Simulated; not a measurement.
# Li2GaC6: from a guess to a relaxed structure, part 2 of 2

The task: take a trial cell of Li2GaC6 to zero force and stress.

DFT PBE, scalar-relativistic, plane waves, PAW. The steps go on from the part before.

## (4) Full relaxation

The end of the coarse run is made exact in the group found at a tolerance of 0.06 Å and reduced to its primitive cell.

input.yaml reads:

```yaml
crystal:
  lattice:
    - [0.0, 3.778435878, 3.778435878]
    - [3.778435878, 0.0, 3.778435878]
    - [3.778435878, 3.778435878, 0.0]
  atoms:
    - { symbol: Li, position: [0.25, 0.25, 0.25] }
    - { symbol: Li, position: [0.5, 0.5, 0.5] }
    - { symbol: Ga, position: [0.0, 0.0, 0.0] }
    - { symbol: C, position: [0.7248623831, 0.2751376169, 0.2751376169] }
    - { symbol: C, position: [0.2751376169, 0.7248623831, 0.7248623831] }
    - { symbol: C, position: [0.2751376169, 0.2751376169, 0.7248623831] }
    - { symbol: C, position: [0.7248623831, 0.7248623831, 0.2751376169] }
    - { symbol: C, position: [0.7248623831, 0.2751376169, 0.7248623831] }
    - { symbol: C, position: [0.2751376169, 0.7248623831, 0.2751376169] }
basis:
  ecutwfc: 420
kpoints:
  mp_grid: { grid: [10, 10, 10] }
hamiltonian:
  xc: pbe
scf:
  occupations: { method: gaussian, width: 0.1 }
output:
  forces: true
  stress: true
  eigenvalues: true
relax:
  adjacent_minimum: "off"
  f_tol: 0.01
  max_steps: 80
  cell: { stress_tol: 0.05 }
```

Started as:

```console
$ dft run input.yaml --threads 1 --pin off --max-ram 2048MiB --backend cpu --events-out ev --progress --plain --runs-dir out
```

Output:

```text
Warning: RAYON_NUM_THREADS=1 ignored (pool sized by the plan → 1); use --threads N
Engine: dft, aarch64-unknown-linux-gnu
Pseudopotentials: kind: paw
Pseudopotential: Li, paw, valence charge 3, recommended cutoff 420 eV (normal), Li.paw
Pseudopotential: Ga, paw, valence charge 13, recommended cutoff 420 eV (normal), Ga.paw
Pseudopotential: C, paw, valence charge 4, recommended cutoff 420 eV (normal), C.paw
Functional definition: PBE
  parameter kappa = 0.804
  parameter beta = 0.06672455060314922
  exchange = pbe_x(kappa = kappa, mu = beta*pi^2/3)
  correlation = pbe_c(beta = beta)
Crystal: 9 atoms, lattice volume = 107.886 Å³
Basis set: ecut = 420 eV, 2085 PW (Γ), exchange–correlation on 72×72×72 points (8 copies of the dense FFT grid, shifted against one another)
Bands: 31, of which v1, the nominal top of the filled ones, is band 22 counted from 1 (21 counted from 0)
Symmetry: 24 space group operations
Space group: F-43m (ITA 216), of the structure as read, at distance tolerance 4.8e-5 Å
k-points: 47 of 1000 (time reversal used)
Non-local potential: Li, projectors of the file, l = 0: 3, l = 1: 2, l = 2: 1
Non-local potential: Ga, projectors of the file, l = 0: 2, l = 1: 2, l = 2: 3, l = 3: 1
Non-local potential: C, projectors of the file, l = 0: 2, l = 1: 2, l = 2: 1
PAW form: soft (Blöchl's): semilocal exchange-correlation on the pseudo side does not see the compensation charge
PAW one-centre angular grid: Li, 110 points (default); XC on 64 Gauss nodes
PAW one-centre angular grid: Ga, 590 points (default); XC on 64 Gauss nodes
PAW one-centre angular grid: C, 110 points (default); XC on 64 Gauss nodes
Initial density: superposition of atomic densities (neutral atoms: chi_scale 0, normalization atom), corrected by the library's trained network
Initial wavefunctions: pseudopotential atomic-orbital guess
Functional: x = pbe(κ = 0.804, μ = 0.2195149727645171), c = pbe(β = 0.06672455060314922)
SCF iter   1: F=—  HF=-5670.696742 eV  |F-HF|=—  |Δ(HF+E_count)|=         —  Δρ=9.13e-3  dr2=4.29e-2  ethr=1.77e-3  ⟨swp⟩=6.9  Hψ=6536  notcnv=0
preconditioner: auto → LDOS  [metal: Δε(μ)=0.013 eV  Ē_g=9.586 eV  σ=0.100 eV  W_gap=0.07  n_scr=14 (ndim 8)  ℏωp=22.3 eV  f_vac=0.039  D(μ)=4.06/eV (n_scr^D=26)  β→1.0]
SCF iter   2: F=—  HF=-5670.696909 eV  |F-HF|=—  |Δ(HF+E_count)|=   1.67e-4  Δρ=2.33e-3  dr2=4.91e-3  ethr=9.97e-5  ⟨swp⟩=2.0  Hψ=2399  notcnv=0
SCF iter   3: F=—  HF=-5670.696363 eV  |F-HF|=—  |Δ(HF+E_count)|=   5.46e-4  Δρ=5.71e-4  dr2=3.08e-4  ethr=1.14e-5  ⟨swp⟩=2.7  Hψ=2247  notcnv=0
SCF iter   4: F=—  HF=-5670.696380 eV  |F-HF|=—  |Δ(HF+E_count)|=   1.78e-5  Δρ=2.97e-4  dr2=7.15e-5  ethr=7.16e-7  ⟨swp⟩=2.0  Hψ=2265  notcnv=0
SCF iter   5: F=—  HF=-5670.696354 eV  |F-HF|=—  |Δ(HF+E_count)|=   2.64e-5  Δρ=1.02e-4  dr2=7.33e-6  ethr=1.66e-7  ⟨swp⟩=2.0  Hψ=2262  notcnv=0
SCF iter   6: F=—  HF=-5670.696349 eV  |F-HF|=—  |Δ(HF+E_count)|=   4.62e-6  Δρ=2.11e-5  dr2=3.64e-7  ethr=1.70e-8  ⟨swp⟩=2.5  Hψ=2166  notcnv=0
SCF iter   7: F=-5670.696350 eV  HF=-5670.696350 eV  |F-HF|=1.02e-8  |Δ(HF+E_count)|=   4.72e-7  Δρ=3.35e-6  dr2=1.14e-8  ethr=2.33e-10  ⟨swp⟩=7.4  Hψ=5849  notcnv=0
SCF 1 converged in 7 iterations: F = -5670.696350 eV  dr2 = 1.14e-8
relax step   1: F+E_penalty+E_count = -5670.69634987 eV  Δ(F+E_penalty+E_count) = +0.000e0 eV  max|allowed force component| = 7.049e-3 eV/Å  Δτ_max = 0.0000 Å  P = +0.256 GPa  Ω = 107.886 Å³  (7 SCF iters, dr2 threshold 1.00e-7 eV, accepted)
Crystal: 9 atoms, lattice volume = 108.056 Å³
Initial density: handed on by an earlier stage of this run
Initial wavefunctions: those handed on with the density
iter 1 solved again at ethr=3.86e-8 eV; its pass at ethr=3.10e-3 eV (dr2=1.66e-5 eV) is discarded
SCF iter   1: F=—  HF=-5670.696264 eV  |F-HF|=—  |Δ(HF+E_count)|=         —  Δρ=9.82e-5  dr2=1.47e-5  ethr=3.86e-8  ⟨swp⟩=2.0  Hψ=7260  notcnv=0
preconditioner: auto → LDOS  [metal: Δε(μ)=0.027 eV  Ē_g=9.541 eV  σ=0.100 eV  W_gap=0.15  n_scr=14 (ndim 8)  ℏωp=22.3 eV  f_vac=0.036  D(μ)=4.24/eV (n_scr^D=26)  β→1.0]
SCF iter   2: F=—  HF=-5670.696267 eV  |F-HF|=—  |Δ(HF+E_count)|=   3.90e-6  Δρ=4.22e-5  dr2=1.33e-6  ethr=3.41e-8  ⟨swp⟩=2.0  Hψ=2277  notcnv=0
SCF iter   3: F=—  HF=-5670.696268 eV  |F-HF|=—  |Δ(HF+E_count)|=   4.24e-7  Δρ=2.97e-5  dr2=6.02e-7  ethr=3.82e-10  ⟨swp⟩=6.0  Hψ=6453  notcnv=0
SCF iter   4: F=-5670.696267 eV  HF=-5670.696267 eV  |F-HF|=6.64e-8  |Δ(HF+E_count)|=   5.38e-7  Δρ=8.20e-6  dr2=5.56e-8  ethr=3.82e-10  ⟨swp⟩=2.8  Hψ=5122  notcnv=0
SCF 2 converged in 4 iterations: F = -5670.696267 eV  dr2 = 5.56e-8
relax step   2: F+E_penalty+E_count = -5670.69626723 eV  Δ(F+E_penalty+E_count) = +8.263e-5 eV  max|allowed force component| = 9.821e-3 eV/Å  Δτ_max = 0.0001 Å  P = +0.138 GPa  Ω = 108.056 Å³  energy of the carried Pulay correction = -2.872e-4 eV  (4 SCF iters, dr2 threshold 1.64e-7 eV, accepted)
Crystal: 9 atoms, lattice volume = 108.261 Å³
iter 1 solved again at ethr=9.00e-8 eV; its pass at ethr=3.10e-3 eV (dr2=3.87e-5 eV) is discarded
SCF iter   1: F=—  HF=-5670.696037 eV  |F-HF|=—  |Δ(HF+E_count)|=         —  Δρ=1.82e-4  dr2=3.66e-5  ethr=9.00e-8  ⟨swp⟩=2.4  Hψ=7259  notcnv=0
preconditioner: auto → LDOS  [metal: Δε(μ)=0.029 eV  Ē_g=9.532 eV  σ=0.100 eV  W_gap=0.16  n_scr=14 (ndim 8)  ℏωp=22.3 eV  f_vac=0.036  D(μ)=4.25/eV (n_scr^D=26)  β→1.0]
SCF iter   2: F=—  HF=-5670.696035 eV  |F-HF|=—  |Δ(HF+E_count)|=   2.31e-6  Δρ=6.06e-5  dr2=3.35e-6  ethr=8.51e-8  ⟨swp⟩=2.0  Hψ=2404  notcnv=0
SCF iter   3: F=—  HF=-5670.696035 eV  |F-HF|=—  |Δ(HF+E_count)|=   2.64e-7  Δρ=3.40e-5  dr2=8.08e-7  ethr=7.79e-9  ⟨swp⟩=2.0  Hψ=2417  notcnv=0
SCF iter   4: F=—  HF=-5670.696035 eV  |F-HF|=—  |Δ(HF+E_count)|=   5.09e-7  Δρ=1.48e-5  dr2=1.62e-7  ethr=1.88e-9  ⟨swp⟩=2.0  Hψ=2359  notcnv=0
SCF iter   5: F=-5670.696035 eV  HF=-5670.696035 eV  |F-HF|=4.70e-9  |Δ(HF+E_count)|=   1.05e-7  Δρ=2.97e-6  dr2=9.03e-9  ethr=1.10e-10  ⟨swp⟩=4.3  Hψ=4722  notcnv=0
SCF 3 converged in 5 iterations: F = -5670.696035 eV  dr2 = 9.03e-9
relax step   3: F+E_penalty+E_count = -5670.69603458 eV  Δ(F+E_penalty+E_count) = +2.327e-4 eV  max|allowed force component| = 4.330e-3 eV/Å  Δτ_max = 0.0006 Å  P = +0.002 GPa  Ω = 108.261 Å³  energy of the carried Pulay correction = -6.347e-4 eV  (5 SCF iters, dr2 threshold 4.73e-8 eV, accepted)
Initial wavefunctions: pseudopotential atomic-orbital guess (no wavefunctions were taken with the density)
iter 1 solved again at ethr=1.34e-8 eV; its pass at ethr=3.10e-3 eV (dr2=5.77e-6 eV) is discarded
SCF iter   1: F=—  HF=-5670.696729 eV  |F-HF|=—  |Δ(HF+E_count)|=         —  Δρ=1.37e-5  dr2=3.69e-8  ethr=1.34e-8  ⟨swp⟩=3.1  Hψ=10301  notcnv=0
SCF iter   2: F=—  HF=-5670.696736 eV  |F-HF|=—  |Δ(HF+E_count)|=   7.03e-6  Δρ=1.69e-6  dr2=2.49e-9  ethr=8.57e-11  ⟨swp⟩=2.0  Hψ=2489  notcnv=0
SCF iter   3: F=—  HF=-5670.696736 eV  |F-HF|=—  |Δ(HF+E_count)|=   1.05e-9  Δρ=5.35e-7  dr2=2.36e-10  ethr=5.80e-12  ⟨swp⟩=2.0  Hψ=2458  notcnv=0
SCF iter   4: F=—  HF=-5670.696736 eV  |F-HF|=—  |Δ(HF+E_count)|=  8.91e-11  Δρ=3.95e-7  dr2=1.07e-10  ethr=1.00e-12  ⟨swp⟩=4.9  Hψ=5107  notcnv=0
SCF iter   5: F=-5670.696736 eV  HF=-5670.696736 eV  |F-HF|=4.55e-12  |Δ(HF+E_count)|=  8.55e-11  Δρ=9.21e-8  dr2=6.53e-12  ethr=1.00e-12  ⟨swp⟩=4.0  Hψ=4451  notcnv=0
SCF 4 converged in 5 iterations: F = -5670.696736 eV  dr2 = 6.53e-12
relax step   4: F+E_penalty+E_count = -5670.69673614 eV  Δ(F+E_penalty+E_count) = -7.016e-4 eV  max|allowed force component| = 4.241e-3 eV/Å  Δτ_max = 0.0000 Å  P = +0.008 GPa  Ω = 108.261 Å³  stress off target by 8.04e-3 GPa  SCF on the basis re-selected at this cell (its energy is not comparable with the rows above)  (5 SCF iters)
basis re-selected at this cell: Δ(F+E_penalty+E_count) = -7.016e-4 eV, ΔP = +0.006 GPa vs the last step (what re-selecting the basis moved, of the pressure what is left beyond the Pulay correction that the steps carried, after the strain that the cell walked since its last selection, with what the two solves' SCF thresholds leave and, on support functions, any second-order correction that the steps lacked; it is no measure of the basis error at this ecutwfc). This SCF's stress stands 8.04e-3 GPa from its target on what of the cell is left free (relax.cell.stress_tol is 5.00e-2 GPa) and its largest allowed force component is 4.24e-3 eV/Å (relax.f_tol is 1.00e-2 eV/Å): within both
SCF converged after 5 iterations
Free energy (F): -5670.696736 eV
Harris-Foulkes:  -5670.696736 eV  (|F-HF|=4.55e-12)
Internal energy: -5670.675501 eV  (E = F + TS)
E sigma→0 (E₀):  -5670.686119 eV
Entropy (-TS):   -0.021235 eV (-2.359 meV/atom)
Fermi energy:    4.669635 eV
--- Per-component energies (eV) ---
  E_band       = -282.405561
  E_kinetic    = 625.886761
  E_local      = -3263.361772  (includes V_loc(G=0)·N_el)
  E_nonlocal   = 533.398035
  E_hartree    = 1353.987378
  E_xc         = -361.142106
  E_vxc        = -419.171780  (∫ρ·V_xc dr)
  E_paw        = -2618.551071  (= ΣΔE_a)
  E_vpaw       = -467.131656  (= ΣTr[D̂ρ^β])
  E_aug_tail   = -0.000039  (compensation charges beyond the density's cutoff)
  E_ewald      = -1940.892687
  E_smearing   = -0.021235  (= −TS)
  E_closure    = -0.000000  (closes the sum)
  Σ components = -5670.696736   (vs F -5670.696736, Δ=0.00e0)
--- Forces (eV/Å), atoms counted from 1 ---
  atom   1  Li     0.00000000     0.00000000     0.00000000
  atom   2  Li    -0.00000000     0.00000000     0.00000000
  atom   3  Ga     0.00000000     0.00000000    -0.00000000
  atom   4  C     -0.00424150    -0.00000000    -0.00000000
  atom   5  C      0.00424150     0.00000000     0.00000000
  atom   6  C      0.00000000    -0.00000000    -0.00424150
  atom   7  C      0.00000000    -0.00000000     0.00424150
  atom   8  C      0.00000000     0.00424150     0.00000000
  atom   9  C      0.00000000    -0.00424150     0.00000000
  max |Σ_I F_I| component: 6.77e-16 eV/Å
--- Stress (GPa, compression-positive) ---
        0.008039       0.000000       0.000000
        0.000000       0.008039       0.000000
        0.000000       0.000000       0.008039
  P = ⅓ Tr σ = 0.0080 GPa (0.080 kbar)
--- Band table (eV; the first three rows and the last of 47) ---
  k-point 0: bands = ["-41.2522", "-39.0909", "-9.8726", "-9.8726", "-9.5679", "-9.5679", "-9.5679", "-8.3513", "-4.9438", "-4.9438", "-4.9438", "-2.1994", "-2.1994", "-2.0471", "0.2320", "0.2320", "0.2320", "1.3133", "1.3133", "1.3133", "5.9825", "5.9825", "5.9825", "6.9677", "6.9677", "6.9677", "7.2635", "7.2635", "8.2282", "8.2282", "8.2282"]
  k-point 1: bands = ["-41.2522", "-39.0909", "-9.8737", "-9.8737", "-9.5679", "-9.5677", "-9.5677", "-8.3013", "-5.1213", "-4.9141", "-4.9141", "-2.3858", "-2.3858", "-1.9235", "0.2399", "0.4829", "0.4829", "1.3949", "1.3964", "1.3964", "5.8646", "5.8646", "6.0194", "6.7764", "6.9504", "6.9504", "7.1229", "7.1229", "8.1421", "8.1421", "8.1693"]
  k-point 2: bands = ["-41.2522", "-39.0909", "-9.8765", "-9.8765", "-9.5677", "-9.5670", "-9.5670", "-8.1525", "-5.5516", "-4.8252", "-4.8252", "-2.7928", "-2.7928", "-1.6651", "0.2574", "1.0666", "1.0666", "1.6501", "1.6501", "1.6559", "5.5059", "5.5059", "6.1259", "6.2627", "6.6846", "6.6846", "6.9585", "6.9585", "7.9613", "7.9613", "8.0059"]
  k-point 46: bands = ["-41.2522", "-39.0909", "-9.9029", "-9.8772", "-9.5669", "-9.5650", "-9.5628", "-6.9190", "-6.3957", "-5.6391", "-5.5146", "-3.9654", "-2.9810", "1.1539", "1.2674", "1.5519", "1.7068", "2.2863", "2.3925", "3.4877", "4.7325", "4.7422", "4.8994", "5.0627", "5.5400", "5.7658", "6.1350", "6.4879", "6.6721", "6.8957", "7.5639"]
--- Relaxed structure (3 steps of the walk, 3 accepted, 1 SCFs on fresh bases) ---
  F+E_penalty+E_count = -5670.69673614 eV   max|allowed force component| = 4.241e-3 eV/Å   (the final SCF, on the basis selected at the relaxed cell)
  cell:  # Å, volume = 108.2612 Å³
    - [-1.4878486336055122e-32, 3.7828075136379264, 3.7828075136379264]
    - [3.7828075136379264, -2.089102533487192e-33, 3.7828075136379264]
    - [3.7828075136379264, 3.7828075136379264, -1.1158864752041341e-32]
  atoms:
    - { symbol: Li, position: [0.25, 0.25, 0.25] }
    - { symbol: Li, position: [0.5, 0.5, 0.5] }
    - { symbol: Ga, position: [2.98900735508456e-21, 2.9890073550844945e-21, 1.9926715700568626e-22] }
    - { symbol: C, position: [0.7249334114865544, 0.2750665885134455, 0.27506658851344556] }
    - { symbol: C, position: [0.27506658851344545, 0.7249334114865545, 0.7249334114865547] }
    - { symbol: C, position: [0.2750665885134455, 0.2750665885134455, 0.7249334114865544] }
    - { symbol: C, position: [0.7249334114865545, 0.7249334114865545, 0.27506658851344545] }
    - { symbol: C, position: [0.7249334114865545, 0.27506658851344545, 0.7249334114865547] }
    - { symbol: C, position: [0.2750665885134455, 0.7249334114865544, 0.27506658851344556] }
```

Run time: 1.9 min. Hardware: 1 thread of Arm Neoverse N1, shared host; peak memory 0.48 GiB.

Step by step:

| step | E - E(step 1) (eV/cell) | largest force component (eV/Å) | pressure (GPa) | volume (Å³) |
| --- | --- | --- | --- | --- |
| 1 | 0.0000 | 0.0070 | 0.26 | 107.89 |
| 2 | 0.0001 | 0.0098 | 0.14 | 108.06 |
| 3 | 0.0003 | 0.0043 | 0.00 | 108.26 |
| 4 | -0.0004 | 0.0042 | 0.01 | 108.26 |

Step 1 is the start. Step 4 repeats the geometry before it on a plane-wave basis chosen anew for that cell, so its energy need not be comparable with the rows above.

Lengths and angles in the start's conventional setting:

|  | before | after | change |
| --- | --- | --- | --- |
| a (Å) | 7.557 | 7.566 | +0.1 % |
| b (Å) | 7.557 | 7.566 | +0.1 % |
| c (Å) | 7.557 | 7.566 | +0.1 % |
| volume (Å³/atom) | 11.99 | 12.03 | +0.3 % |
| shortest distance (Å) | 1.699 | 1.702 | +0.1 % |
| space group (0.01 Å) | F-43m | F-43m | same |

Forces and stress were held to the start's 24 operations: a distortion of lower symmetry was not tested.

## (5) Changing settings: xc lda, lower_state_search off, n_extra_bands 4

input.yaml reads:

```yaml
crystal:
  lattice:
    - [0.0, 3.7828075136, 3.7828075136]
    - [3.7828075136, 0.0, 3.7828075136]
    - [3.7828075136, 3.7828075136, 0.0]
  atoms:
    - { symbol: Li, position: [0.25, 0.25, 0.25] }
    - { symbol: Li, position: [0.5, 0.5, 0.5] }
    - { symbol: Ga, position: [0.0, 0.0, 0.0] }
    - { symbol: C, position: [0.7249334115, 0.2750665885, 0.2750665885] }
    - { symbol: C, position: [0.2750665885, 0.7249334115, 0.7249334115] }
    - { symbol: C, position: [0.2750665885, 0.2750665885, 0.7249334115] }
    - { symbol: C, position: [0.7249334115, 0.7249334115, 0.2750665885] }
    - { symbol: C, position: [0.7249334115, 0.2750665885, 0.7249334115] }
    - { symbol: C, position: [0.2750665885, 0.7249334115, 0.2750665885] }
basis:
  ecutwfc: 420
kpoints:
  mp_grid: { grid: [10, 10, 10] }
hamiltonian:
  xc: lda
scf:
  occupations: { method: gaussian, width: 0.1 }
  lower_state_search: "off"
  n_extra_bands: 4
output:
  forces: true
  eigenvalues: true
  stress: true
```

Started as:

```console
$ dft run input.yaml --threads 1 --pin off --max-ram 2048MiB --backend cpu --events-out ev --progress --plain --runs-dir out
```

Output, cut to the lines that bear on the results:

```text
Warning: RAYON_NUM_THREADS=1 ignored (pool sized by the plan → 1); use --threads N
scf.n_extra_bands = 4 over 22 filled bands (N_el = 43.0): the run solves 26 bands
[...]
[... 4 set-up lines as earlier in the session ...]
Functional definition: SPW92
[...]
Crystal: 9 atoms, lattice volume = 108.261 Å³
Basis set: ecut = 420 eV, 2085 PW (Γ)
Bands: 26, of which v1, the nominal top of the filled ones, is band 22 counted from 1 (21 counted from 0)
[... 2 set-up lines as earlier in the session ...]
k-points: 47 of 1000 (time reversal used)
[...]
SCF converged after 7 iterations
Free energy (F): -5539.876287 eV
[...]
E sigma→0 (E₀):  -5539.865589 eV
Entropy (-TS):   -0.021395 eV (-2.377 meV/atom)
Fermi energy:    4.410995 eV
[...]
--- Forces (eV/Å), atoms counted from 1 ---
  atom   1  Li     0.00000000    -0.00000000     0.00000000
  atom   2  Li    -0.00000000     0.00000000    -0.00000000
  atom   3  Ga     0.00000000     0.00000000     0.00000000
  atom   4  C     -0.00532699     0.00000000     0.00000000
  atom   5  C      0.00532699     0.00000000     0.00000000
  atom   6  C      0.00000000    -0.00000000    -0.00532699
  atom   7  C      0.00000000    -0.00000000     0.00532699
  atom   8  C      0.00000000     0.00532699    -0.00000000
[...]
--- Stress (GPa, compression-positive) ---
       -6.138369       0.000000       0.000000
       -0.000000      -6.138369      -0.000000
        0.000000      -0.000000      -6.138369
  P = ⅓ Tr σ = -6.1384 GPa (-61.384 kbar)
--- Band table (eV; the first three rows and the last of 47) ---
[... band rows left out ...]
[...]
```

Wall time 22 s (1 thread of Arm Neoverse N1, shared host); peak memory 0.43 GiB.

| run | ending | energy change | pressure (GPa) | gap (eV) | force (eV/Å) | cycles | time |
| --- | --- | --- | --- | --- | --- | --- | --- |
| step 4 | converged | - | 0.0 | 0.00 | 0.00 | - | 1.9 min |
| variant | converged | not comparable | -6.1 | 0.00 | 0.01 | 7 | 22 s |

After a change of functional the difference of the totals has no physical meaning; the pressure goes from 0.0 to -6.1 GPa. The search for lower states changed too.

## (6) Outcome

The summary covers parts 1 to 2. Changes of volume or cell count from the first structure of part 1.

| quantity | value |
| --- | --- |
| symmetry at the end (tolerance 0.05 Å) | space group F-43m (No. 216) |
| conventional cell | a = 7.566 Å, b = 7.566 Å, c = 7.566 Å, α = 90.00°, β = 90.00°, γ = 90.00° |
| volume | 12.03 Å³/atom |
| energy over the elements | +3.04 eV/atom |
| gap on the mesh | none (metal) |

The space group F-43m (No. 216) is kept, and the volume per atom shrinks by 0.8 % from the first guess. The formation energy is positive, so the separate elements lie lower. No finished test with a distortion of lower symmetry is shown, so the end may be a saddle point.
